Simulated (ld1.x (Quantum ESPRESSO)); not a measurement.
# Manganese: generating and testing a TM potential

Aim: build the potential from the settings below, then test how well it stands in for the atom: other configurations, scattering, ghost states and the plane-wave cutoff that it needs.

The numbers are computed with ld1.x (Quantum ESPRESSO) 7.5 (PBEsol, scalar-relativistic, spin-unpolarised reference atom).

## Step 1: Settings

The settings as typed:

| Quantity | Value |
| --- | --- |
| element | manganese (Mn, Z = 25) |
| type | norm-conserving Troullier–Martins (Kleinman–Bylander form) |
| frozen core | [Ar] |
| valence charge | 7 |
| reference configuration | 3d5 4s2 4p0 |
| partial waves | 4s (bound): rc 2.40 bohr; 4p (bound, empty): rc 2.15 bohr; 3d (bound): rc 1.15 bohr |
| local potential | the d channel |
| core correction | not asked for |

The outer shells as boxes (Hund's rule for the drawing; the calculation is spin-unpolarised):

```
[Ar] core
3d [↑ ][↑ ][↑ ][↑ ][↑ ]
4s [↑↓]
4p [  ][  ][  ]
```

An earlier all-electron run gives the scale for the radii.

All-electron outer shells of the reference configuration (PBEsol, scalar-relativistic, ld1.x):

```
shell  level (eV)  outermost node (bohr)  outermost maximum (bohr)
   3s      -85.64                   0.34                      0.74
   3p      -54.48                   0.31                      0.75
   3d       -6.79                      –                      0.76
   4s       -5.12                   1.05                      2.51
   4p       -1.35                   1.16                      3.38
```

## Step 2: Generation

The input, Mn.in:

```
 &input
   title='Mn', zed=25., rel=1, dft='PBESOL', iswitch=3,
   config='[Ar] 3d5 4s2 4p0',
   nld=3, rlderiv=2.60, eminld=-2.0, emaxld=5.0, deld=0.02
 /
 &inputp
   pseudotype=2, tm=.true., lloc=2,
   nlcc=.false.,
   file_pseudopw='Mn.UPF', file_wfcaegen='ae.wfc', file_wfcncgen='nc.wfc', file_beta='beta', file_chi='chi'
 /
3
4S  1  0   2.00   0.00  2.40  2.40  0.0
4P  2  1   0.00   0.00  2.15  2.15  0.0
3D  3  2   5.00   0.00  1.15  1.15  0.0
 &test
   configts(1)='3d5 4s2 4p0'
 /
```

The run is started by

```
$ ld1.x < Mn.in > Mn.out
```

Output in Mn.out (without the banner and most projector matrices):

```text
     Program LD1 v.7.5
     --------------------------- All-electron run ----------------------------

     Mn
     scalar relativistic calculation

     atomic number is 25.00
     dft =PBESOL   lsd =0 sic =0 latt =0  beta=0.20 tr2=1.0E-14
     Exchange-correlation= PBESOL
                           (   1   4  10   8   0   0   0)
     mesh =1187 r(mesh) = 100.09544 a.u. xmin = -7.00 dx = 0.01250
     1 Ry =  13.60569312 eV, c = 137.03599908

     n l     nl                  e(Ry)          e(Ha)          e(eV)
     1 0     1S 1( 2.00)      -472.0547      -236.0274     -6422.6318
     2 0     2S 1( 2.00)       -54.6174       -27.3087      -743.1073
     2 1     2P 1( 6.00)       -46.2864       -23.1432      -629.7589
     3 0     3S 1( 2.00)        -6.2947        -3.1474       -85.6441
     3 1     3P 1( 6.00)        -4.0044        -2.0022       -54.4824
     3 2     3D 1( 5.00)        -0.4993        -0.2497        -6.7940
     4 0     4S 1( 2.00)        -0.3766        -0.1883        -5.1246
     4 1     4P 1( 0.00)        -0.0990        -0.0495        -1.3473

     final scf error:  8.7E-15 reached in  28 iterations

     Etot =   -2314.330920 Ry,   -1157.165460 Ha,  -31488.076280 eV

     Ekin =    2339.588539 Ry,    1169.794269 Ha,   31831.723693 eV
     Encl =   -5527.166570 Ry,   -2763.583285 Ha,  -75200.932189 eV
     Eh   =     974.781424 Ry,     487.390712 Ha,   13262.576924 eV
     Exc  =    -101.534313 Ry,     -50.767157 Ha,   -1381.444708 eV

     normalization and overlap integrals

     s(1S/1S) =  1.000000  <r> =   0.0609  <r2> =    0.0050  r(max) =   0.0400
     s(2S/2S) =  1.000000  <r> =   0.2797  <r2> =    0.0924  r(max) =   0.2331
     s(2P/2P) =  1.000000  <r> =   0.2473  <r2> =    0.0752  r(max) =   0.1885
     s(3S/3S) =  1.000000  <r> =   0.8522  <r2> =    0.8387  r(max) =   0.7361
     s(3P/3P) =  1.000000  <r> =   0.9048  <r2> =    0.9664  r(max) =   0.7547
     s(3D/3D) =  1.000000  <r> =   1.2237  <r2> =    2.0297  r(max) =   0.7642
     s(4S/4S) =  1.000000  <r> =   3.0808  <r2> =   11.0264  r(max) =   2.5058
     s(4P/4P) =  1.000000  <r> =   4.4782  <r2> =   24.1204  r(max) =   3.3825

     ------------------------ End of All-electron run ------------------------

     --------------------- Generating NC pseudopotential ---------------------

      Generating local pot.: lloc=2, matching radius rcloc =   1.1500

      Wfc   4S  rcut= 2.414  Using Troullier-Martins method

      Wfc   4P  rcut= 2.130  Using Troullier-Martins method

     ------------------- End of pseudopotential generation -------------------

     [... the all-electron block is printed once more ...]


     Computing logarithmic derivative in   2.58543
     Message from routine run_pseudo:
     Warning: convergence not achieved
     Computing logarithmic derivative in   2.58543
     Computing the partial wave expansion
     R is outside the sphere for l=    0 j= 0.00
     R is outside the sphere for l=    1 j= 0.00
       no projector for channel:   2

     ---------------------- Testing the pseudopotential ----------------------

     Mn
     scalar relativistic calculation

     atomic number is 25.00   valence charge is  7.00
     dft =PBESOL   lsd =0 sic =0 latt =0  beta=0.20 tr2=1.0E-14
     mesh =1187 r(mesh) = 100.09544 xmin = -7.00 dx = 0.01250

     n l     nl             e AE (Ry)        e PS (Ry)    De AE-PS (Ry)
     3 2     3D   1( 5.00)       -0.49935       -0.49934       -0.00000
     1 0     4S   1( 2.00)       -0.37665       -0.37665        0.00000
     2 1     4P   1( 0.00)       -0.09902       -0.09902       -0.00000

     eps = 5.6E-12  iter =201

     Etot =   -2314.330920 Ry,   -1157.165460 Ha,  -31488.076280 eV
     Etotps =   -29.054383 Ry,     -14.527192 Ha,    -395.305021 eV

     Ekin =      56.076954 Ry,      28.038477 Ha,     762.965834 eV
     Encl =    -107.529391 Ry,     -53.764696 Ha,   -1463.011900 eV
     Ehrt =      27.640491 Ry,      13.820245 Ha,     376.068034 eV
     Ecxc =      -6.058619 Ry,      -3.029309 Ha,     -82.431705 eV
     Epseu=       0.816182 Ry,       0.408091 Ha,      11.104716 eV

     ---------------------- End of pseudopotential test ----------------------
```

It took 2.8 s on 1 thread of Neoverse-V1, shared host. (Generation and the later configuration tests together.)

All-electron and pseudo partial waves u(r) = r·R(r), from the program's wave files:

| r (bohr) | 4s AE | 4s PS | 4p AE | 4p PS |
| --- | --- | --- | --- | --- |
| 0.120 | 0.0984 | 0.0140 | 0.1007 | 0.0030 |
| 0.240 | 0.1349 | 0.0286 | 0.0594 | 0.0115 |
| 0.360 | -0.0415 | 0.0445 | -0.0504 | 0.0248 |
| 0.480 | -0.1999 | 0.0625 | -0.1369 | 0.0414 |
| 0.600 | -0.2683 | 0.0833 | -0.1764 | 0.0596 |
| 0.720 | -0.2536 | 0.1078 | -0.1743 | 0.0781 |
| 0.840 | -0.1838 | 0.1367 | -0.1433 | 0.0958 |
| 0.960 | -0.0852 | 0.1707 | -0.0955 | 0.1125 |
| 1.080 | 0.0236 | 0.2102 | -0.0392 | 0.1285 |
| 1.200 | 0.1308 | 0.2551 | 0.0197 | 0.1452 |
| 1.320 | 0.2298 | 0.3046 | 0.0778 | 0.1637 |
| 1.440 | 0.3174 | 0.3570 | 0.1330 | 0.1856 |
| 1.560 | 0.3924 | 0.4100 | 0.1842 | 0.2118 |
| 1.680 | 0.4549 | 0.4608 | 0.2310 | 0.2425 |
| 1.800 | 0.5055 | 0.5064 | 0.2732 | 0.2765 |
| 1.920 | 0.5453 | 0.5450 | 0.3110 | 0.3114 |
| 2.040 | 0.5755 | 0.5752 | 0.3444 | 0.3444 |
| 2.160 | 0.5972 | 0.5971 | 0.3737 | 0.3737 |
| 2.280 | 0.6113 | 0.6113 | 0.3992 | 0.3992 |
| 2.400 | 0.6191 | 0.6191 | 0.4211 | 0.4211 |
| 2.520 | 0.6212 | 0.6212 | 0.4396 | 0.4396 |
| 2.640 | 0.6186 | 0.6186 | 0.4549 | 0.4549 |
| 2.760 | 0.6119 | 0.6119 | 0.4674 | 0.4674 |
| 2.880 | 0.6020 | 0.6020 | 0.4773 | 0.4773 |
| 3.000 | 0.5892 | 0.5892 | 0.4846 | 0.4846 |
| 3.120 | 0.5742 | 0.5742 | 0.4898 | 0.4898 |

## Step 3: Transferability test

The input, Mn.test.in:

```
 &input
   title='Mn', zed=25., rel=1, dft='PBESOL', iswitch=2,
   config='[Ar] 3d5 4s2 4p0'
 /
 &test
   file_pseudo='Mn.UPF', nconf=8,
   configts(1)='3d5 4s2 4p0',
   configts(2)='3d5 4s1 4p0',
   configts(3)='3d5 4s0 4p0',
   configts(4)='3d4 4s0 4p0',
   configts(5)='3d4 4s2 4p0',
   configts(6)='3d3 4s0 4p0',
   configts(7)='3d5.5 4s1.5 4p0',
   configts(8)='3d5 4s1 4p1'
 /
```

The run is started by

```
$ ld1.x < Mn.test.in > Mn.test.out
```

Mn.test.out, the pseudopotential blocks, each with the warnings that came before it:

```text
     Warning: convergence not achieved
     ---------------------- Testing the pseudopotential ----------------------

     Mn
     scalar relativistic calculation

     atomic number is 25.00   valence charge is  7.00
     dft =PBESOL   lsd =0 sic =0 latt =0  beta=0.20 tr2=1.0E-14
     mesh =1187 r(mesh) = 100.09544 xmin = -7.00 dx = 0.01250

     n l     nl             e AE (Ry)        e PS (Ry)    De AE-PS (Ry)
     3 2     3D   1( 5.00)       -0.49935       -0.49934       -0.00000
     1 0     4S   1( 2.00)       -0.37665       -0.37665        0.00000
     2 1     4P   1( 0.00)       -0.09902       -0.09902       -0.00000

     eps = 4.2E-12  iter =201

     Etot =   -2314.330920 Ry,   -1157.165460 Ha,  -31488.076280 eV
     Etotps =   -29.054383 Ry,     -14.527192 Ha,    -395.305021 eV

     Ekin =      56.076954 Ry,      28.038477 Ha,     762.965834 eV
     Encl =    -107.529391 Ry,     -53.764696 Ha,   -1463.011900 eV
     Ehrt =      27.640491 Ry,      13.820245 Ha,     376.068034 eV
     Ecxc =      -6.058619 Ry,      -3.029309 Ha,     -82.431705 eV
     Epseu=       0.816182 Ry,       0.408091 Ha,      11.104716 eV

     ---------------------- End of pseudopotential test ----------------------

     Warning: convergence not achieved
     ---------------------- Testing the pseudopotential ----------------------

     Mn
     [...]
     n l     nl             e AE (Ry)        e PS (Ry)    De AE-PS (Ry)
     3 2     3D   1( 5.00)       -1.09763       -1.09205       -0.00558  !
     1 0     4S   1( 1.00)       -0.87298       -0.87327        0.00030
     2 1     4P   1( 0.00)       -0.52585       -0.52648        0.00063

     eps = 2.6E-11  iter =201

     Etot =   -2313.711153 Ry,   -1156.855577 Ha,  -31479.643927 eV
     Etotps =   -28.434351 Ry,     -14.217175 Ha,    -386.869048 eV
     dEtot_ae =       0.619766 Ry
     dEtot_ps =       0.620033 Ry,   Delta E=      -0.000266 Ry

     [...]
     ---------------------- End of pseudopotential test ----------------------

     ---------------------- Testing the pseudopotential ----------------------

     Mn
     [...]
     n l     nl             e AE (Ry)        e PS (Ry)    De AE-PS (Ry)
     3 2     3D   1( 5.00)       -1.78459       -1.76888       -0.01571  !
     1 0     4S   1( 0.00)       -1.41309       -1.40665       -0.00644  !
     2 1     4P   1( 0.00)       -1.00490       -1.00117       -0.00373

     eps = 1.7E-16  iter = 12

     Etot =   -2312.571083 Ry,   -1156.285542 Ha,  -31464.132484 eV
     Etotps =   -27.295866 Ry,     -13.647933 Ha,    -371.379182 eV
     dEtot_ae =       1.759837 Ry
     dEtot_ps =       1.758517 Ry,   Delta E=       0.001320 Ry

     [...]
     ---------------------- End of pseudopotential test ----------------------

     Warning: n=1, l=0 expected 0 nodes, found 1
     Warning: n=2, l=1 expected 0 nodes, found 1
     ---------------------- Testing the pseudopotential ----------------------

     Mn
     [...]
     n l     nl             e AE (Ry)        e PS (Ry)    De AE-PS (Ry)
     3 2     3D   1( 4.00)       -3.02539       -3.03573        0.01034  !
     1 0     4S   1( 0.00)       -2.19616       -2.19616        0.00000
     2 1     4P   1( 0.00)       -1.70098       -1.70098        0.00000

     eps = 4.5E-15  iter = 21

     Etot =   -2310.183860 Ry,   -1155.091930 Ha,  -31431.652658 eV
     Etotps =   -24.914121 Ry,     -12.457060 Ha,    -338.973879 eV
     dEtot_ae =       4.147060 Ry
     dEtot_ps =       4.140263 Ry,   Delta E=       0.006797 Ry

     [...]
     ---------------------- End of pseudopotential test ----------------------

     BEWARE! Errors in PS-KS equations
     Warning: n=3, l=2 expected 0 nodes, found 1
     ---------------------- Testing the pseudopotential ----------------------

     Mn
     [...]
     n l     nl             e AE (Ry)        e PS (Ry)    De AE-PS (Ry)
     3 2     3D   1( 4.00)       -1.48828       -3.03573        1.54745  !
     1 0     4S   1( 2.00)       -0.99860       -0.99860        0.00000
     2 1     4P   1( 0.00)       -0.61280       -0.61280        0.00000

     eps = 4.9E-15  iter = 25

     Etot =   -2313.359785 Ry,   -1156.679892 Ha,  -31474.863311 eV
     Etotps =   -26.911324 Ry,     -13.455662 Ha,    -366.147211 eV
     dEtot_ae =       0.971135 Ry
     dEtot_ps =       2.143059 Ry,   Delta E=      -1.171924 Ry

     [...]
     ---------------------- End of pseudopotential test ----------------------

     ---------------------- Testing the pseudopotential ----------------------

     Mn
     [...]
     n l     nl             e AE (Ry)        e PS (Ry)    De AE-PS (Ry)
     3 2     3D   1( 3.00)       -4.46030       -4.52527        0.06497  !
     1 0     4S   1( 0.00)       -3.08143       -3.08143        0.00000
     2 1     4P   1( 0.00)       -2.50771       -2.50771        0.00000

     eps = 4.2E-15  iter = 20

     Etot =   -2306.455933 Ry,   -1153.227966 Ha,  -31380.931622 eV
     Etotps =   -21.150114 Ry,     -10.575057 Ha,    -287.761966 eV
     dEtot_ae =       7.874987 Ry
     dEtot_ps =       7.904269 Ry,   Delta E=      -0.029282 Ry

     [...]
     ---------------------- End of pseudopotential test ----------------------

     Warning: convergence not achieved
     ---------------------- Testing the pseudopotential ----------------------

     Mn
     [...]
     n l     nl             e AE (Ry)        e PS (Ry)    De AE-PS (Ry)
     3 2     3D   1( 5.50)       -0.36120       -0.35609       -0.00511  !
     1 0     4S   1( 1.50)       -0.33792       -0.34043        0.00251
     2 1     4P   1( 0.00)       -0.08065       -0.08169        0.00104

     eps = 1.7E-12  iter =201

     Etot =   -2314.366577 Ry,   -1157.183289 Ha,  -31488.561422 eV
     Etotps =   -29.087902 Ry,     -14.543951 Ha,    -395.761066 eV
     dEtot_ae =      -0.035657 Ry
     dEtot_ps =      -0.033519 Ry,   Delta E=      -0.002139 Ry

     [...]
     ---------------------- End of pseudopotential test ----------------------

     Warning: convergence not achieved
     ---------------------- Testing the pseudopotential ----------------------

     Mn
     [...]
     n l     nl             e AE (Ry)        e PS (Ry)    De AE-PS (Ry)
     3 2     3D   1( 5.00)       -0.61356       -0.61092       -0.00264
     1 0     4S   1( 1.00)       -0.44865       -0.44849       -0.00016
     2 1     4P   1( 1.00)       -0.15564       -0.15570        0.00006

     eps = 4.2E-11  iter =201

     Etot =   -2314.045442 Ry,   -1157.022721 Ha,  -31484.192156 eV
     Etotps =   -28.768968 Ry,     -14.384484 Ha,    -391.421747 eV
     dEtot_ae =       0.285478 Ry
     dEtot_ps =       0.285415 Ry,   Delta E=       0.000062 Ry

     [...]
     ---------------------- End of pseudopotential test ----------------------
```

1 test gave no usable energy difference (3d4 4s2 4p0).

Energies count from the reference configuration 3d5 4s2 4p0; the error is all-electron less pseudo. A star marks tests that logged a warning.

```csv
valence configuration,charge,ΔE all-electron (eV),error AE − PS (meV)
3d5 4s1 4p0 *,+1,8.432,-3.6
3d5 4s0 4p0,+2,23.944,+18
3d4 4s0 4p0 *,+3,56.424,+92
3d3 4s0 4p0,+4,107.145,-398
3d5.5 4s1.5 4p0 *,0,-0.485,-29
3d5 4s1 4p1 *,0,3.884,+0.8
```

## Step 4: Logarithmic derivatives

Taken from the files of the generation run. The phase is arctan(r·u′/u) with u = r·R, unwrapped, with energies in Ry. A pole is an energy at which the radial function vanishes at the test radius. The pseudo phase is shifted by a multiple of π to meet the all-electron one at the reference energy. Levels narrower than the energy grid can be missing from the poles. The last column is the largest difference on the grid between −1 and +1 Ry.

```tsv
channel	radius (bohr)	reference (Ry)	poles AE	poles PS	window around the reference with phases within 0.05 rad (Ry)	largest difference near zero (rad)
s	2.58	-0.38	1.75	1.24, 3.08	below 1.0	0.039
p	2.58	-0.10	2.73	2.22	below 1.8	0.037
d	2.58	-0.50	-0.34, 4.37	-0.34, 4.47	the whole range	0.005
```

Phases (rad) along the scan:

| E (Ry) | s AE | s PS | d AE | d PS |
| --- | --- | --- | --- | --- |
| -2.00 | 1.208 | 1.204 | 1.300 | 1.300 |
| -1.52 | 1.112 | 1.107 | 1.253 | 1.253 |
| -1.04 | 0.910 | 0.905 | 1.145 | 1.145 |
| -0.56 | 0.342 | 0.340 | -0.496 | -0.495 |
| -0.08 | -0.744 | -0.749 | -1.764 | -1.764 |
| 0.40 | -1.238 | -1.258 | -1.923 | -1.922 |
| 0.88 | -1.423 | -1.462 | -2.111 | -2.106 |
| 1.36 | -1.519 | -1.610 | -2.523 | -2.505 |
| 1.84 | -1.582 | -2.184 | -3.496 | -3.453 |
| 2.32 | -1.632 | -4.536 | -4.193 | -4.170 |
| 2.80 | -1.678 | -4.673 | -4.450 | -4.437 |
| 3.28 | -1.728 | -4.734 | -4.573 | -4.563 |
| 3.76 | -1.790 | -4.778 | -4.647 | -4.638 |
| 4.24 | -1.882 | -4.819 | -4.700 | -4.691 |
| 4.72 | -2.052 | -4.865 | -4.744 | -4.734 |

## Step 5: Cutoff and ghost test in a Bessel basis

A separate test, outside the generator: the pseudo-atom's Hamiltonian at the reference potential is diagonalised in spherical Bessel functions j_l(qr) that vanish at 20 bohr, with q² up to the cutoff.

All-electron valence levels (Ry): 4s -0.3766, 4p -0.0990, 3d -0.4994. The lowest levels of each channel (Ry) by cutoff; the last column sums, over occupied levels, occupation times the distance from the level at 400 Ry. A positive value at high cutoff is not a bound level.

| cutoff (Ry) | s #1 | s #2 | p #1 | p #2 | d #1 | f #1 | Σ f·Δε (mRy) |
| --- | --- | --- | --- | --- | --- | --- | --- |
| 8 | -4.1511 | -0.3734 | -0.0997 | 0.0469 | 0.0556 | 0.1105 | 2781.3 |
| 15 | -11.4653 | -0.3753 | -0.1018 | 0.0467 | 0.0545 | 0.1105 | 2772.0 |
| 30 | -19.8376 | -0.3766 | -3.5820 | -0.0989 | 0.0509 | 0.1105 | 2751.1 |
| 45 | -22.8421 | -0.3766 | -5.9889 | -0.0990 | 0.0271 | 0.1105 | 2632.0 |
| 70 | -24.3751 | -0.3766 | -7.8465 | -0.0990 | -0.2273 | 0.1105 | 1360.1 |
| 100 | -24.6269 | -0.3766 | -8.4872 | -0.0990 | -0.4367 | 0.1105 | 313.2 |
| 160 | -24.6442 | -0.3766 | -8.5856 | -0.0990 | -0.4990 | 0.1105 | 2.0 |
| 180 | -24.6456 | -0.3766 | -8.5857 | -0.0990 | -0.4992 | 0.1105 | 0.7 |
| 230 | -24.6476 | -0.3766 | -8.5866 | -0.0990 | -0.4993 | 0.1105 | 0.4 |
| 400 | -24.6480 | -0.3766 | -8.5872 | -0.0990 | -0.4993 | 0.1105 | 0.0 |

The sum stays within 10 mRy from 160 Ry and within 1 mRy from 180 Ry. The sum leaves out empty levels, which can need more. Ghost test: ghost states, bound below the all-electron valence or empty levels of the same l: s at -335.4 eV, p at -116.8 eV.

## Step 6: Summary of results

```
                                                quantity                                        value
               cutoffs for 10 and 1 mRy, occupied levels                            160 Ry and 180 Ry
                                            bound ghosts             s at -335.35 eV, p at -116.83 eV
                            largest test error (AE − PS)  -398 meV, for 3d3 4s0 4p0 (1 test unsolved)
largest phase difference near zero energy, channels read                                    0.039 rad
```

**Reading.** A bound ghost (s, p) makes it unfit for use: electrons can fall into a state that the atom doesn't have. The worst unpolarised test, 3d3 4s0 4p0, is off by 398 meV on 107.1 eV; by total energies transferability rates as poor. That test lies far up in energy; among those under 40 eV, nearer to bonding, the largest error is 29 meV. Of the tests 1 gave no usable energy difference, which is a warning in itself. It counts as very hard, with 160 Ry needed at the looser tolerance. The slowest occupied level is 3d: taken alone it needs 160 Ry to come within 1 mRy, against 18 Ry for 4s. Near zero energy the largest phase difference among the channels read is 0.04 rad, in the s channel.
